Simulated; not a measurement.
# 120-atom supercell of corundum Al2O3 with displaced atoms, uniform strain +2.7 %

Wanted: forces and gap of one displaced snapshot at several levels (PBEsol, HSE06 and r²SCAN).

All numbers are computed with an electronic-structure code (PAW, plane waves).

### 1 The system as built

120 atoms (48 Al, 72 O); a = 9.806 Å, b = 9.806 Å, c = 13.365 Å, α = 90.00°, β = 90.00°, γ = 120.00°. All atoms were shaken off their sites by about 0.10 Å along each axis.

Steps to follow: (2) PBEsol single point at the Γ point alone, on 7 threads of Arm Neoverse-V2; (3) HSE06 single point at the Γ point alone, on 7 threads of Arm Neoverse-V2; (4) r²SCAN single point at the Γ point alone, on 7 threads of Arm Neoverse-V2.

### 2 Single point with PBEsol

File in.yaml:

```yaml
crystal:
  lattice:
    - [9.805654, 0.000000, 0.000000]
    - [-4.902827, 8.491946, 0.000000]
    - [0.000000, 0.000000, 13.364943]
  atoms:
    - { symbol: Al, position: [0.325405, 0.170026, 0.186213] }
    - { symbol: Al, position: [0.356838, 0.682687, 0.180330] }
    - { symbol: Al, position: [0.835074, 0.172696, 0.178388] }
    - { symbol: Al, position: [0.826321, 0.653861, 0.179644] }
    - { symbol: Al, position: [0.186900, 0.368247, 0.012325] }
    - { symbol: Al, position: [0.161959, 0.823649, 0.020939] }
    - { symbol: Al, position: [0.660194, 0.328688, 0.009439] }
    - { symbol: Al, position: [0.661664, 0.832868, 0.016229] }
    - { symbol: Al, position: [0.173346, 0.334910, 0.325112] }
    - { symbol: Al, position: [0.154434, 0.823243, 0.314169] }
    - { symbol: Al, position: [0.666693, 0.343653, 0.315628] }
    - { symbol: Al, position: [0.665327, 0.835016, 0.303376] }
    - { symbol: Al, position: [0.155070, 0.302714, 0.528766] }
    - { symbol: Al, position: [0.153280, 0.828369, 0.524610] }
    - { symbol: Al, position: [0.663230, 0.343046, 0.512267] }
    - { symbol: Al, position: [0.660379, 0.818989, 0.512607] }
    - { symbol: Al, position: [0.991300, 0.012512, 0.352068] }
    - { symbol: Al, position: [0.991998, 0.499776, 0.367181] }
    - { symbol: Al, position: [0.504371, 0.007257, 0.340051] }
    - { symbol: Al, position: [0.492559, 0.469989, 0.347886] }
    - { symbol: Al, position: [0.001610, 0.998648, 0.137693] }
    - { symbol: Al, position: [0.977691, 0.480766, 0.144283] }
    - { symbol: Al, position: [0.511102, 0.004091, 0.137885] }
    - { symbol: Al, position: [0.493832, 0.488765, 0.147240] }
    - { symbol: Al, position: [0.988831, 0.004650, 0.662105] }
    - { symbol: Al, position: [0.008862, 0.519437, 0.641100] }
    - { symbol: Al, position: [0.495728, 0.010636, 0.637331] }
    - { symbol: Al, position: [0.508884, 0.505116, 0.649959] }
    - { symbol: Al, position: [0.038455, 0.997843, 0.847509] }
    - { symbol: Al, position: [0.001837, 0.510571, 0.848859] }
    - { symbol: Al, position: [0.474586, 0.960917, 0.864710] }
    - { symbol: Al, position: [0.516355, 0.507966, 0.853907] }
    - { symbol: Al, position: [0.341411, 0.165439, 0.702038] }
    - { symbol: Al, position: [0.321297, 0.671040, 0.682136] }
    - { symbol: Al, position: [0.818801, 0.144897, 0.688653] }
    - { symbol: Al, position: [0.846398, 0.679078, 0.679888] }
    - { symbol: Al, position: [0.302930, 0.139991, 0.482413] }
    - { symbol: Al, position: [0.328685, 0.664746, 0.477139] }
    - { symbol: Al, position: [0.838937, 0.166842, 0.489795] }
    - { symbol: Al, position: [0.825383, 0.671249, 0.488189] }
    - { symbol: Al, position: [0.338218, 0.167906, 0.967656] }
    - { symbol: Al, position: [0.321929, 0.663665, 0.962227] }
    - { symbol: Al, position: [0.823032, 0.150487, 0.988592] }
    - { symbol: Al, position: [0.830305, 0.666162, 0.989092] }
    - { symbol: Al, position: [0.175149, 0.341945, 0.825539] }
    - { symbol: Al, position: [0.165093, 0.840941, 0.802248] }
    - { symbol: Al, position: [0.680954, 0.317199, 0.806448] }
    - { symbol: Al, position: [0.682531, 0.847982, 0.808750] }
    - { symbol: O, position: [0.161587, 0.987602, 0.252225] }
    - { symbol: O, position: [0.161265, 0.483039, 0.237832] }
    - { symbol: O, position: [0.653927, 0.009763, 0.247715] }
    - { symbol: O, position: [0.633861, 0.491761, 0.253274] }
    - { symbol: O, position: [0.333840, 0.037436, 0.087158] }
    - { symbol: O, position: [0.320942, 0.512425, 0.081506] }
    - { symbol: O, position: [0.826614, 0.997192, 0.090903] }
    - { symbol: O, position: [0.835267, 0.512784, 0.088608] }
    - { symbol: O, position: [0.012249, 0.164376, 0.244730] }
    - { symbol: O, position: [0.989895, 0.649583, 0.254110] }
    - { symbol: O, position: [0.475832, 0.141701, 0.255655] }
    - { symbol: O, position: [0.504794, 0.672539, 0.247914] }
    - { symbol: O, position: [0.334745, 0.334864, 0.249235] }
    - { symbol: O, position: [0.325979, 0.829812, 0.242194] }
    - { symbol: O, position: [0.869470, 0.366088, 0.250119] }
    - { symbol: O, position: [0.829862, 0.855675, 0.247158] }
    - { symbol: O, position: [0.202868, 0.166624, 0.087684] }
    - { symbol: O, position: [0.175347, 0.661120, 0.095811] }
    - { symbol: O, position: [0.683954, 0.162029, 0.084896] }
    - { symbol: O, position: [0.685753, 0.661138, 0.069156] }
    - { symbol: O, position: [0.160713, 0.989733, 0.580156] }
    - { symbol: O, position: [0.192731, 0.529228, 0.565741] }
    - { symbol: O, position: [0.658211, 0.993823, 0.583002] }
    - { symbol: O, position: [0.665799, 0.505483, 0.574893] }
    - { symbol: O, position: [0.167773, 0.187158, 0.423447] }
    - { symbol: O, position: [0.166594, 0.668219, 0.422815] }
    - { symbol: O, position: [0.681396, 0.180236, 0.415567] }
    - { symbol: O, position: [0.652684, 0.666521, 0.425268] }
    - { symbol: O, position: [0.031635, 0.345123, 0.413844] }
    - { symbol: O, position: [0.022899, 0.826956, 0.416410] }
    - { symbol: O, position: [0.524084, 0.328197, 0.405216] }
    - { symbol: O, position: [0.514482, 0.825243, 0.425559] }
    - { symbol: O, position: [0.014704, 0.184005, 0.930776] }
    - { symbol: O, position: [0.022995, 0.678474, 0.921444] }
    - { symbol: O, position: [0.521860, 0.199117, 0.913914] }
    - { symbol: O, position: [0.509695, 0.674828, 0.909687] }
    - { symbol: O, position: [0.000030, 0.350521, 0.753813] }
    - { symbol: O, position: [0.003877, 0.849576, 0.760004] }
    - { symbol: O, position: [0.516339, 0.351306, 0.753938] }
    - { symbol: O, position: [0.487146, 0.842381, 0.752998] }
    - { symbol: O, position: [0.484358, 0.320783, 0.080666] }
    - { symbol: O, position: [0.489670, 0.811722, 0.077592] }
    - { symbol: O, position: [0.965337, 0.293708, 0.099307] }
    - { symbol: O, position: [0.998686, 0.827392, 0.093892] }
    - { symbol: O, position: [0.488452, 0.171290, 0.595486] }
    - { symbol: O, position: [0.487693, 0.667822, 0.572797] }
    - { symbol: O, position: [0.002912, 0.157232, 0.568926] }
    - { symbol: O, position: [0.999846, 0.674248, 0.569697] }
    - { symbol: O, position: [0.338385, 0.316317, 0.577860] }
    - { symbol: O, position: [0.341910, 0.821694, 0.569793] }
    - { symbol: O, position: [0.842810, 0.317126, 0.586601] }
    - { symbol: O, position: [0.855920, 0.806870, 0.589104] }
    - { symbol: O, position: [0.313988, 0.488040, 0.423045] }
    - { symbol: O, position: [0.332510, 0.012792, 0.403986] }
    - { symbol: O, position: [0.803010, 0.489243, 0.408910] }
    - { symbol: O, position: [0.797567, 0.955188, 0.436522] }
    - { symbol: O, position: [0.320995, 0.322654, 0.916200] }
    - { symbol: O, position: [0.315338, 0.834588, 0.928070] }
    - { symbol: O, position: [0.829373, 0.327610, 0.911605] }
    - { symbol: O, position: [0.827720, 0.841606, 0.910583] }
    - { symbol: O, position: [0.367886, 0.013428, 0.741253] }
    - { symbol: O, position: [0.339968, 0.495672, 0.745757] }
    - { symbol: O, position: [0.852904, 0.997325, 0.766870] }
    - { symbol: O, position: [0.864383, 0.516909, 0.739676] }
    - { symbol: O, position: [0.153083, 0.166582, 0.757036] }
    - { symbol: O, position: [0.164748, 0.653966, 0.739400] }
    - { symbol: O, position: [0.663449, 0.143618, 0.754484] }
    - { symbol: O, position: [0.657950, 0.670414, 0.749006] }
    - { symbol: O, position: [0.166781, 0.500524, 0.922564] }
    - { symbol: O, position: [0.160320, 0.973646, 0.908052] }
    - { symbol: O, position: [0.660371, 0.494636, 0.935091] }
    - { symbol: O, position: [0.659101, 0.976776, 0.919186] }
kpoints:
  mp_grid: { grid: [1, 1, 1] }
hamiltonian:
  xc: pbesol
scf:
  occupations: { method: fermi_dirac, width: 0.01 }
output:
  forces: true
  eigenvalues: true
  stress: true
  populations: true
  eigenstates: { kpoints: [[0, 0, 0]], e_range: [-6.0, 6.0], localisation: true }
```

Run with:

```sh
dft run in.yaml --threads 7 --pin off --max-ram 26600MiB --runs-dir r --events-out ev --progress --plain
```

From the report of the run (the log itself wasn't saved):

| item | value |
| --- | --- |
| plane waves | 21789 |
| k points | 1 |
| bands | 408 |
| electrons | 576 |
| SCF iterations | 9 |
| free energy (eV) | -65708.8801 |
| E at zero smearing (eV) | -65708.8801 |
| Fermi energy (eV) | 9.926 |
| largest force (eV/Å) | 11.211 on atom 13 |
| pressure (GPa) | -6.32 |

It took 29 s on 7 threads of Arm Neoverse-V2, shared host; peak memory 2.9 GiB.

Top filled level 9.104 eV, lowest empty level 10.749 eV: 1.64 eV apart at the Γ point alone.

Frontier states and how far they spread:

| level (eV) | spin | filling | atoms sharing it | main element | its share | largest atom |
| --- | --- | --- | --- | --- | --- | --- |
| -0.52 | both | 2.00 | 2.6 | O | 0.92 | O50 (0.61) |
| 0.00 | both | 2.00 | 1.8 | O | 0.94 | O50 (0.75) |
| 1.64 | both | 0.00 | 64.6 | O | 0.60 | – |

Root-mean-square force by element: Al 4.32, O 3.61 eV/Å; the largest is 11.21 eV/Å.

### 3 HSE06 on the same atoms

in.yaml, as its differences from that of step 2:

```diff
@@ -129,3 +129,3 @@
 hamiltonian:
-  xc: pbesol
+  xc: hse06
 scf:
@@ -135,3 +135,2 @@
   eigenvalues: true
-  stress: true
   populations: true
```

Run with:

```sh
dft run in.yaml --threads 7 --pin off --max-ram 26600MiB --runs-dir r --events-out ev --progress --plain
```

Only the run's report was kept, not its log:

| item | value |
| --- | --- |
| plane waves | 21789 |
| k points | 1 |
| bands | 408 |
| electrons | 576 |
| SCF iterations | 15 |
| outer exchange loops | 2 |
| free energy (eV) | -66811.8578 |
| E at zero smearing (eV) | -66811.8578 |
| Fermi energy (eV) | 9.785 |
| largest force (eV/Å) | 11.480 on atom 13 |

It took 8.1 min on 7 threads of Arm Neoverse-V2, shared host; peak memory 7.9 GiB.

At the Γ point alone the filled levels end at 8.183 eV and the empty ones begin at 11.386 eV, a spacing of 3.20 eV.

Frontier states and how far they spread:

| level (eV) | spin | filling | atoms sharing it | main element | its share | largest atom |
| --- | --- | --- | --- | --- | --- | --- |
| -0.50 | both | 2.00 | 2.4 | O | 0.92 | O50 (0.64) |
| 0.00 | both | 2.00 | 1.7 | O | 0.95 | O50 (0.76) |
| 3.20 | both | 0.00 | 60.4 | O | 0.59 | – |

Forces on the displaced atoms, rms: Al 4.43, O 3.76 eV/Å; the largest is 11.48 eV/Å.

Against PBEsol, the force components have a slope of 1.034 and differ by 0.127 eV/Å rms.

### 4 r²SCAN on the same atoms

in.yaml, as its differences from that of step 3:

```diff
@@ -129,3 +129,3 @@
 hamiltonian:
-  xc: hse06
+  xc: r2scan
 scf:
```

Run with:

```sh
dft run in.yaml --threads 7 --pin off --max-ram 26600MiB --runs-dir r --events-out ev --progress --plain
```

From the report of the run (the log itself wasn't saved):

| item | value |
| --- | --- |
| plane waves | 28255 |
| k points | 1 |
| bands | 408 |
| electrons | 576 |
| SCF iterations | 9 |
| free energy (eV) | -67047.7288 |
| E at zero smearing (eV) | -67047.7288 |
| Fermi energy (eV) | 10.183 |
| largest force (eV/Å) | 11.514 on atom 13 |

Wall time 42 s (7 threads of Arm Neoverse-V2, shared host); peak memory 4.7 GiB.

At the Γ point alone the filled levels end at 9.052 eV and the empty ones begin at 11.314 eV, a spacing of 2.26 eV.

The states next to the gap (eigenstates.tsv), from the top filled level:

| level (eV) | spin | filling | atoms sharing it | main element | its share | largest atom |
| --- | --- | --- | --- | --- | --- | --- |
| -0.54 | both | 2.00 | 2.4 | O | 0.92 | O50 (0.64) |
| 0.00 | both | 2.00 | 1.7 | O | 0.95 | O50 (0.77) |
| 2.26 | both | 0.00 | 59.8 | O | 0.59 | – |

Root-mean-square force by element: Al 4.45, O 3.77 eV/Å; the largest is 11.51 eV/Å.

Against PBEsol, the force components have a slope of 1.037 and differ by 0.117 eV/Å rms.

### 5 What came out

```
 level                     time  top filled to lowest empty (eV)  pressure (GPa)  force change (eV/Å rms)
PBEsol     29 s (7 CPU threads)                             1.64           -6.32                        0
 HSE06  8.1 min (7 CPU threads)                             3.20               -                    0.127
r²SCAN     42 s (7 CPU threads)                             2.26               -                    0.117
```

**In words.** At the same k points, PBEsol gives a spacing 1.56 eV smaller and r²SCAN gives a spacing 0.94 eV smaller than the 3.20 eV of HSE06. The HSE06 single point took about 17 times as long as the PBEsol one on the same kind of device. HSE06 forces are 3 % stiffer than those of PBEsol by the slope, and differ by 0.13 eV/Å rms. With one k point the spacing samples only the states that fold onto it, so it can exceed the gap over the zone.
